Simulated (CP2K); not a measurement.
**GFN2-xTB run of C2H3ClSi (SMILES Cl[SiH]1C=C1)**

What is the vertical electron affinity of C2H3ClSi at GFN2-xTB? 

The results are computed with CP2K 2026.2.

1 further run of the same task is left out (set aside as unsound or not needed).

### 1 The system as given

C2H3ClSi has 7 atoms, charge 0, and is taken as a singlet. SMILES: `Cl[SiH]1C=C1`. The shape is that of a GFN2-xTB optimisation.

Bond lengths: Cl1–Si2 2.016 Å, Si2–C3 1.860 Å, Si2–C4 1.860 Å, C3–C4 1.342 Å, Si2–H5 1.446 Å, C3–H6 1.076 Å, C4–H7 1.075 Å. Some angles: Cl1–Si2–C3 121.4°, Cl1–Si2–C4 121.5°, C3–Si2–C4 42.3°, Si2–C3–C4 68.9°, Si2–C4–C3 68.8°, Cl1–Si2–H5 110.4°, C3–Si2–H5 123.0°, C4–Si2–H5 122.8°, Si2–C3–H6 155.2°, C4–C3–H6 135.9°.

### 2 Energy and forces at GFN2-xTB

molecule.xyz

```xyz
7

Cl    -1.842870    -1.747740    -0.553650
Si    -0.749340    -0.054180    -0.542640
C      0.292820     0.414990     0.924200
C      1.050460    -0.062780    -0.074700
H     -1.318910     0.918290    -1.447940
H      0.468940     0.780120     1.920490
H      2.098900    -0.248720    -0.225770
```

qs.inp

```
&GLOBAL
  PROJECT_NAME qs
  RUN_TYPE ENERGY_FORCE
  PRINT_LEVEL MEDIUM
&END GLOBAL

&FORCE_EVAL
  METHOD QS
  &DFT
    &QS
      METHOD XTB
      EPS_DEFAULT 1.0E-10
      &XTB
        GFN_TYPE TBLITE
        &TBLITE
          METHOD GFN2
        &END TBLITE
        CHECK_ATOMIC_CHARGES F
      &END XTB
    &END QS
    # isolated system
    &POISSON
      PERIODIC NONE
      POISSON_SOLVER ANALYTIC
    &END POISSON
    &SCF
      SCF_GUESS ATOMIC
      EPS_SCF 1.0E-07
      MAX_SCF 150
      ADDED_MOS 2
      &DIAGONALIZATION
        ALGORITHM STANDARD
      &END DIAGONALIZATION
      &MIXING
        METHOD DIRECT_P_MIXING
        ALPHA 0.4
      &END MIXING
      &SMEAR ON
        METHOD FERMI_DIRAC
        ELECTRONIC_TEMPERATURE [K] 300
      &END SMEAR
    &END SCF
    # extra output
    &PRINT
      &MOMENTS
        PERIODIC F
        REFERENCE COM
        MAX_MOMENT 1
      &END MOMENTS
      &MO ON
        ENERGIES T
        OCCUPATION_NUMBERS T
        NDIGITS 6
        &EACH
          QS_SCF 0
        &END EACH
        ADD_LAST NUMERIC
      &END MO
      &HIRSHFELD OFF
      &END HIRSHFELD
    &END PRINT
  &END DFT
  # structure
  &SUBSYS
    &CELL
      ABC 19.9 18.7 19.4
      PERIODIC NONE
    &END CELL
    &TOPOLOGY
      COORD_FILE_NAME molecule.xyz
      COORD_FILE_FORMAT XYZ
      &CENTER_COORDINATES
      &END CENTER_COORDINATES
    &END TOPOLOGY
  &END SUBSYS
  # extra output
  &PRINT
    &FORCES ON
    &END FORCES
  &END PRINT
&END FORCE_EVAL
```

On the command line:

```bash
$ OMP_NUM_THREADS=1 cp2k.psmp -i qs.inp > qs.out 2>&1
```

Log, cut to the lines that bear on the results:

```text
CP2K| version string:                                       CP2K version 2026.2
[...]
 GLOBAL| Method name                                                        CP2K
[...]
 GLOBAL| Run type                                                   ENERGY_FORCE
[...]
                             - Atoms:                                          7
[...]
                             - Spherical basis functions:                     29
[...]
 Number of electrons:                                                         22
[...]
  *** SCF run converged in    26 steps ***
[...]
  Fermi energy:                                                -0.26096994465329
[...]
 TB_DIPOLE| Moment [Debye]          0.62404533       1.68670967      -0.34088994
 TB_DIPOLE| Derivative [a.u.]       0.00000000       0.00000000       0.00000000
[...]
 ENERGY| Total FORCE_EVAL ( QS ) energy [hartree]            -12.015824417746394
 FORCES| Atomic forces [hartree/bohr]
 FORCES|   Atom     x               y               z               |f|
 FORCES|      1  6.10909203E-06 -5.22020119E-05 -1.83664248E-05   5.56749190E-05
 FORCES|      2 -2.15650314E-04  2.43923837E-04 -3.11009398E-04   4.50256307E-04
 FORCES|      3 -5.83876564E-05  2.56290399E-04  1.40449724E-04   2.98026864E-04
 FORCES|      4  1.84614213E-04 -3.92094456E-05  7.13544097E-05   2.01770265E-04
 FORCES|      5  8.33465651E-05 -2.28654700E-04  2.37590238E-04   3.40115778E-04
 FORCES|      6  6.00179984E-05 -1.42788059E-04 -1.44980962E-04   2.12155766E-04
 FORCES|      7 -6.00498980E-05 -3.73600193E-05  2.49624138E-05   7.49992226E-05
 FORCES| Sum    -8.66006485E-18  5.19874942E-17  1.75200295E-17
 FORCES| Total atomic force                                       5.55396048E-17
[...]
```

It took 1.2 s on 1 thread of AMD EPYC 7R43 (Zen 3), shared host; peak memory 0.18 GiB.

### 3 The doublet anion at the same level

molecule.xyz is that of step 2.

gas.inp

```
&FORCE_EVAL
   METHOD QUICKSTEP
   &DFT
      CHARGE -1
      MULTIPLICITY 2
      SPIN_POLARIZED T
      &QS
         METHOD XTB
         EPS_DEFAULT 1.0E-10
         &XTB
            GFN_TYPE TBLITE
            &TBLITE
               METHOD GFN2
            &END TBLITE
            CHECK_ATOMIC_CHARGES F
         &END XTB
      &END QS
      ! no periodic images
      &POISSON
         PERIODIC NONE
         POISSON_SOLVER ANALYTIC
      &END POISSON
      &SCF
         SCF_GUESS ATOMIC
         EPS_SCF 1.0E-07
         MAX_SCF 150
         ADDED_MOS 8
         &DIAGONALIZATION
            ALGORITHM STANDARD
         &END DIAGONALIZATION
         &MIXING
            METHOD DIRECT_P_MIXING
            ALPHA 0.4
         &END MIXING
         &SMEAR ON
            METHOD FERMI_DIRAC
            ELECTRONIC_TEMPERATURE [K] 300
         &END SMEAR
      &END SCF
      ! extra output
      &PRINT
         &MOMENTS
            PERIODIC F
            REFERENCE COM
            MAX_MOMENT 1
         &END MOMENTS
         &MO ON
            ENERGIES T
            OCCUPATION_NUMBERS T
            NDIGITS 6
            &EACH
               QS_SCF 0
            &END EACH
            ADD_LAST NUMERIC
         &END MO
         &HIRSHFELD OFF
         &END HIRSHFELD
      &END PRINT
   &END DFT
   &SUBSYS
      ! box in angstrom
      &CELL
         ABC 19.9 18.7 19.4
         PERIODIC NONE
      &END CELL
      &TOPOLOGY
         COORD_FILE_NAME molecule.xyz
         COORD_FILE_FORMAT XYZ
         &CENTER_COORDINATES
         &END CENTER_COORDINATES
      &END TOPOLOGY
   &END SUBSYS
   &PRINT
      &FORCES ON
      &END FORCES
   &END PRINT
&END FORCE_EVAL
&GLOBAL
   PROJECT gas
   RUN_TYPE ENERGY_FORCE
   PRINT_LEVEL MEDIUM
&END GLOBAL
```

On the command line:

```bash
$ OMP_NUM_THREADS=1 cp2k.psmp -i gas.inp > gas.out 2>&1
```

Log, cut to the lines that bear on the results:

```text
CP2K| version string:                                       CP2K version 2026.2
[...]
 GLOBAL| Method name                                                        CP2K
[...]
 GLOBAL| Run type                                                   ENERGY_FORCE
[...]
                             - Atoms:                                          7
[...]
                             - Spherical basis functions:                     29
[...]
 Number of electrons:                                                         12
[...]
  *** SCF run converged in    33 steps ***
[...]
  Fermi energy:                                                 0.01495597537358
[...]
 TB_DIPOLE| Moment [Debye]         -1.74130028      -0.16520456      -1.24030119
 TB_DIPOLE| Derivative [a.u.]       0.00000000       0.00000000       0.00000000
[...]
 ENERGY| Total FORCE_EVAL ( QS ) energy [hartree]            -12.122212233634409
 FORCES| Atomic forces [hartree/bohr]
 FORCES|   Atom     x               y               z               |f|
 FORCES|      1 -1.22454723E-02 -1.87016254E-02 -4.23201834E-04   2.23580295E-02
 FORCES|      2  2.20488254E-02  3.76194375E-02 -7.38030369E-04   4.36109788E-02
 FORCES|      3 -3.84696579E-02 -7.41446190E-03  3.71458121E-02   5.39879633E-02
 FORCES|      4  1.45292843E-02 -4.05229751E-02 -3.23190957E-02   5.38306192E-02
 FORCES|      5 -4.83168836E-03 -1.99353719E-03 -2.98063525E-03   6.01694187E-03
 FORCES|      6  5.66863422E-03  1.79457870E-02  4.72274982E-03   1.94033258E-02
 FORCES|      7  1.33000747E-02  1.30673750E-02 -5.40759874E-03   1.94136653E-02
 FORCES| Sum     7.97972799E-17 -3.81639165E-17 -2.27248775E-16
 FORCES| Total atomic force                                       2.43856713E-16
[...]
```

It took 1.4 s on 1 thread of AMD EPYC 7R43 (Zen 3), shared host; peak memory 0.18 GiB.

### 4 Outcome

At GFN2-xTB:

| quantity | value |
| --- | --- |
| singlet C2H3ClSi: total energy | -12.01582 Eh |
| singlet C2H3ClSi: dipole moment (from atomic charges alone) | 1.83 D |
| singlet C2H3ClSi: HOMO energy | -9.77 eV |
| singlet C2H3ClSi: LUMO energy | -6.21 eV |
| singlet C2H3ClSi: HOMO–LUMO gap | 3.56 eV |
| singlet C2H3ClSi: largest force on an atom | 0.023 eV/Å |
| doublet anion: total energy | -12.12221 Eh |
| doublet anion: HOMO energy (highest over α and β) | 0.25 eV |
| doublet anion: LUMO energy (lowest over α and β) | 0.58 eV |
| doublet anion: largest force on an atom | 2.776 eV/Å |
| vertical electron affinity (to the doublet anion) | 2.895 eV |

What this shows: A minimal valence basis can't be trusted even for the sign of an electron affinity. xTB total energies overstate such differences by several eV unless an empirical shift is taken off; none is applied here. The dipole (singlet C2H3ClSi) comes from point charges on the atoms alone, without atomic dipoles, so it is partial. The HOMO (doublet anion) lies at positive energy, 0.25 eV: the electron is unbound at this level or held by a compact basis; values depend on the basis.
